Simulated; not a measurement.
# GaF3: properties of a relaxed candidate, part 4 of 4

The task, for GaF3: compute bands, density of states and charges, tighten the relaxation and test it by its phonons.

DFT PBE, scalar-relativistic, plane waves, PAW.

## 5. Phonon dispersion

input.yaml

```yaml
crystal:
  lattice:
    - [7.3663827722, 0.0, 0.0]
    - [-3.6831913861, 6.3794746147, 0.0]
    - [0.0, 0.0, 3.830016956]
  atoms:
    - { symbol: Ga, position: [0.5, 0.0, 0.0] }
    - { symbol: Ga, position: [0.5, 0.5, 0.0] }
    - { symbol: Ga, position: [0.0, 0.5, 0.0] }
    - { symbol: F, position: [0.5, 0.0, 0.5] }
    - { symbol: F, position: [0.5823219646, 0.7911609823, 0.0] }
    - { symbol: F, position: [0.4176780354, 0.2088390177, 0.0] }
    - { symbol: F, position: [0.2088390177, 0.7911609823, 0.0] }
    - { symbol: F, position: [0.7911609823, 0.2088390177, 0.0] }
    - { symbol: F, position: [0.5, 0.5, 0.5] }
    - { symbol: F, position: [0.2088390177, 0.4176780354, 0.0] }
    - { symbol: F, position: [0.7911609823, 0.5823219646, 0.0] }
    - { symbol: F, position: [0.0, 0.5, 0.5] }
basis:
  ecutwfc: 420
kpoints:
  mp_grid: { grid: [6, 6, 6] }
hamiltonian:
  xc: pbe
scf:
  occupations: { method: fixed }
output:
  eigenvalues: true
phonons:
  method: dfpt
  dielectric: true
  rigid_motions: translations
  qmesh: [1, 1, 2]
  temperatures: { t_max: 1000, t_step: 100 }
  qpath:
    path:
      - [[0.0, 0.0, 0.0], [0.5, 0.0, 0.0], [0.33333333, 0.33333333, 0.0], [0.0, 0.0, 0.0], [0.0, 0.0, 0.5], [0.5, 0.0, 0.5], [0.33333333, 0.33333333, 0.5], [0.0, 0.0, 0.5]]
      - [[0.5, 0.0, 0.5], [0.5, 0.0, 0.0]]
      - [[0.33333333, 0.33333333, 0.5], [0.33333333, 0.33333333, 0.0]]
    npoints: 8
```

On the command line:

```
$ dft run input.yaml --threads 1 --pin off --max-ram 2560MiB --backend cpu --events-out ev --progress --plain --runs-dir out
```

What it wrote:

```text
Warning: phonons: the dynamical matrix that this run interpolates holds no multipole term above the dipole-dipole one, and a site of this crystal is no centre of inversion, so its interpolated transverse optical and acoustic branches and sound speeds can stay off near Gamma, and the density of states and the thermodynamics with them. What a run solves at a wave vector of phonons.qpoints, Gamma apart, where the deck admits one, is free of this, and under fd what a larger phonons.supercell samples
Warning: RAYON_NUM_THREADS=1 ignored (pool sized by the plan → 1); use --threads N
Engine: dft, aarch64-unknown-linux-gnu
Pseudopotentials: kind: paw
Pseudopotential: Ga, paw, valence charge 13, recommended cutoff 420 eV (normal), Ga.paw
Pseudopotential: F, paw, valence charge 7, recommended cutoff 420 eV (normal), F.paw
Functional definition: PBE
  parameter kappa = 0.804
  parameter beta = 0.06672455060314922
  exchange = pbe_x(kappa = kappa, mu = beta*pi^2/3)
  correlation = pbe_c(beta = beta)
Crystal: 12 atoms, lattice volume = 179.986 Å³
Basis set: ecut = 420 eV, 3517 PW (Γ), exchange–correlation on 100×100×54 points (8 copies of the dense FFT grid, shifted against one another)
Bands: 63, of which v1, the nominal top of the filled ones, is band 51 counted from 1 (50 counted from 0)
Symmetry: 24 space group operations
k-points: 112 of 216 (irreducible under 1 space group operation, time reversal used)
Non-local potential: Ga, projectors of the file, l = 0: 2, l = 1: 2, l = 2: 3, l = 3: 1
Non-local potential: F, projectors of the file, l = 0: 2, l = 1: 2, l = 2: 1
PAW form: soft (Blöchl's): semilocal exchange-correlation on the pseudo side does not see the compensation charge
PAW one-centre angular grid: Ga, 590 points (default); XC on 64 Gauss nodes
PAW one-centre angular grid: F, 110 points (default); XC on 64 Gauss nodes
Initial density: superposition of atomic densities (neutral atoms: chi_scale 0, normalization atom), corrected by the library's trained network
Initial wavefunctions: pseudopotential atomic-orbital guess
Functional: x = pbe(κ = 0.804, μ = 0.2195149727645171), c = pbe(β = 0.06672455060314922)
SCF iter   1: F=—  HF=-18630.368667 eV  |F-HF|=—  |Δ(HF+E_count)|=         —  Δρ=1.06e-3  dr2=1.89e-3  ethr=1.77e-3  ⟨swp⟩=5.0  Hψ=22404  notcnv=0  defer=1099
preconditioner: auto → Resta (q_TF=auto, 2.482 Å⁻¹)  ε∞=3.1  [insulator: Δε(μ)=4.358 eV  Ē_g=19.403 eV  n_scr=44 (ndim 8)  ℏωp=28.0 eV  f_vac=0.318  ε∞_Penn≈3.1  vacuum switching on, ρ_ref=2.7e-2 e/Å³]
SCF iter   2: F=—  HF=-18630.372450 eV  |F-HF|=—  |Δ(HF+E_count)|=   3.78e-3  Δρ=5.34e-4  dr2=5.52e-4  ethr=1.85e-6  ⟨swp⟩=2.4  Hψ=14203  notcnv=0  defer=1116
SCF iter   3: F=—  HF=-18630.374877 eV  |F-HF|=—  |Δ(HF+E_count)|=   2.43e-3  Δρ=2.10e-4  dr2=5.01e-5  ethr=5.41e-7  ⟨swp⟩=2.1  Hψ=11344  notcnv=0  defer=1116
SCF iter   4: F=—  HF=-18630.374835 eV  |F-HF|=—  |Δ(HF+E_count)|=   4.15e-5  Δρ=6.19e-5  dr2=5.77e-6  ethr=4.91e-8  ⟨swp⟩=2.0  Hψ=10933  notcnv=0  defer=1045
SCF iter   5: F=—  HF=-18630.374836 eV  |F-HF|=—  |Δ(HF+E_count)|=   6.71e-7  Δρ=2.17e-5  dr2=7.11e-7  ethr=5.66e-9  ⟨swp⟩=2.2  Hψ=10334  notcnv=0  defer=907
SCF iter   6: F=—  HF=-18630.374836 eV  |F-HF|=—  |Δ(HF+E_count)|=   1.82e-7  Δρ=1.58e-5  dr2=2.43e-7  ethr=6.97e-10  ⟨swp⟩=2.0  Hψ=12115  notcnv=0  defer=914
SCF iter   7: F=—  HF=-18630.374835 eV  |F-HF|=—  |Δ(HF+E_count)|=   9.72e-8  Δρ=2.04e-6  dr2=4.66e-9  ethr=2.38e-10  ⟨swp⟩=2.1  Hψ=11812  notcnv=0  defer=927
SCF iter   8: F=—  HF=-18630.374835 eV  |F-HF|=—  |Δ(HF+E_count)|=  6.18e-11  Δρ=1.44e-6  dr2=2.13e-9  ethr=4.56e-12  ⟨swp⟩=2.0  Hψ=12114  notcnv=0  defer=927
SCF iter   9: F=-18630.374835 eV  HF=-18630.374835 eV  |F-HF|=3.64e-12  |Δ(HF+E_count)|=  4.07e-10  Δρ=1.99e-7  dr2=3.85e-11  ethr=1.00e-12  ⟨swp⟩=13.3  Hψ=48043  notcnv=0
SCF 1 converged in 9 iterations: F = -18630.374835 eV  dr2 = 3.85e-11
DFPT response loops at Γ: preconditioner auto → none (the input reference at scf.mixing.eps_inf says where Resta's filter doesn't serve); β = 0.50; Broyden in place of MSR1
the run's response loops start from zero, take more passes and end by a threshold: the memory limit or budget leaves too little room for the subspace of the ground state's own states beside the solves, or none could be made (phonons.method)
```

Run time: 36 min. Hardware: 1 thread of Arm Neoverse V1, shared host.

The run hit its time limit, so its numbers aren't used.

## 6. Linear response at Γ

Edit input.yaml of step 5 so:

```diff
@@ -32,9 +32 @@
   rigid_motions: translations
-  qmesh: [1, 1, 2]
-  temperatures: { t_max: 1000, t_step: 100 }
-  qpath:
-    path:
-      - [[0.0, 0.0, 0.0], [0.5, 0.0, 0.0], [0.33333333, 0.33333333, 0.0], [0.0, 0.0, 0.0], [0.0, 0.0, 0.5], [0.5, 0.0, 0.5], [0.33333333, 0.33333333, 0.5], [0.0, 0.0, 0.5]]
-      - [[0.5, 0.0, 0.5], [0.5, 0.0, 0.0]]
-      - [[0.33333333, 0.33333333, 0.5], [0.33333333, 0.33333333, 0.0]]
-    npoints: 8
```

On the command line:

```
$ dft run input.yaml --threads 1 --pin off --max-ram 2560MiB --backend cpu --events-out ev --progress --plain --runs-dir out
```

What it wrote:

```text
Warning: RAYON_NUM_THREADS=1 ignored (pool sized by the plan → 1); use --threads N
[... 9 set-up lines as earlier in the session ...]
Crystal: 12 atoms, lattice volume = 179.986 Å³
Basis set: ecut = 420 eV, 3517 PW (Γ), exchange–correlation on 100×100×54 points (8 copies of the dense FFT grid, shifted against one another)
Bands: 63, of which v1, the nominal top of the filled ones, is band 51 counted from 1 (50 counted from 0)
[... 1 set-up line as earlier in the session ...]
k-points: 112 of 216 (irreducible under 1 space group operation, time reversal used)
[... 8 set-up lines as earlier in the session ...]
SCF iter   1: F=—  HF=-18630.368667 eV  |F-HF|=—  |Δ(HF+E_count)|=         —  Δρ=1.06e-3  dr2=1.89e-3  ethr=1.77e-3  ⟨swp⟩=5.0  Hψ=22404  notcnv=0  defer=1099
preconditioner: auto → Resta (q_TF=auto, 2.482 Å⁻¹)  ε∞=3.1  [insulator: Δε(μ)=4.358 eV  Ē_g=19.403 eV  n_scr=44 (ndim 8)  ℏωp=28.0 eV  f_vac=0.318  ε∞_Penn≈3.1  vacuum switching on, ρ_ref=2.7e-2 e/Å³]
SCF iter   2: F=—  HF=-18630.372450 eV  |F-HF|=—  |Δ(HF+E_count)|=   3.78e-3  Δρ=5.34e-4  dr2=5.52e-4  ethr=1.85e-6  ⟨swp⟩=2.4  Hψ=14203  notcnv=0  defer=1116
SCF iter   3: F=—  HF=-18630.374877 eV  |F-HF|=—  |Δ(HF+E_count)|=   2.43e-3  Δρ=2.10e-4  dr2=5.01e-5  ethr=5.41e-7  ⟨swp⟩=2.1  Hψ=11344  notcnv=0  defer=1116
SCF iter   4: F=—  HF=-18630.374835 eV  |F-HF|=—  |Δ(HF+E_count)|=   4.15e-5  Δρ=6.19e-5  dr2=5.77e-6  ethr=4.91e-8  ⟨swp⟩=2.0  Hψ=10933  notcnv=0  defer=1045
SCF iter   5: F=—  HF=-18630.374836 eV  |F-HF|=—  |Δ(HF+E_count)|=   6.71e-7  Δρ=2.17e-5  dr2=7.11e-7  ethr=5.66e-9  ⟨swp⟩=2.2  Hψ=10334  notcnv=0  defer=907
SCF iter   6: F=—  HF=-18630.374836 eV  |F-HF|=—  |Δ(HF+E_count)|=   1.82e-7  Δρ=1.58e-5  dr2=2.43e-7  ethr=6.97e-10  ⟨swp⟩=2.0  Hψ=12115  notcnv=0  defer=914
SCF iter   7: F=—  HF=-18630.374835 eV  |F-HF|=—  |Δ(HF+E_count)|=   9.72e-8  Δρ=2.04e-6  dr2=4.66e-9  ethr=2.38e-10  ⟨swp⟩=2.1  Hψ=11812  notcnv=0  defer=927
SCF iter   8: F=—  HF=-18630.374835 eV  |F-HF|=—  |Δ(HF+E_count)|=  6.18e-11  Δρ=1.44e-6  dr2=2.13e-9  ethr=4.56e-12  ⟨swp⟩=2.0  Hψ=12114  notcnv=0  defer=927
SCF iter   9: F=-18630.374835 eV  HF=-18630.374835 eV  |F-HF|=3.64e-12  |Δ(HF+E_count)|=  4.07e-10  Δρ=1.99e-7  dr2=3.85e-11  ethr=1.00e-12  ⟨swp⟩=13.3  Hψ=48043  notcnv=0
SCF 1 converged in 9 iterations: F = -18630.374835 eV  dr2 = 3.85e-11
DFPT response loops at Γ: preconditioner auto → none (the input reference at scf.mixing.eps_inf says where Resta's filter doesn't serve); β = 0.50; Broyden in place of MSR1
the run's response loops start from zero, take more passes and end by a threshold: the memory limit or budget leaves too little room for the subspace of the ground state's own states beside the solves, or none could be made (phonons.method)
```

Wall time 12 min (1 thread of Arm Neoverse V1, shared host).

It was stopped at the time limit.

## 7. What came out

The summary covers parts 1 to 4.

```
quantity                          value
     gap  4.36 eV, indirect on the path
```

**Reading.** It has a gap of 4.36 eV, with the valence top at A and the conduction bottom at Γ on the path. Of the projected weight, the top eV of the valence band is F 2p (99 %), and the lowest eV of the conduction band Ga 4s (68 %) and F 2s (16 %).
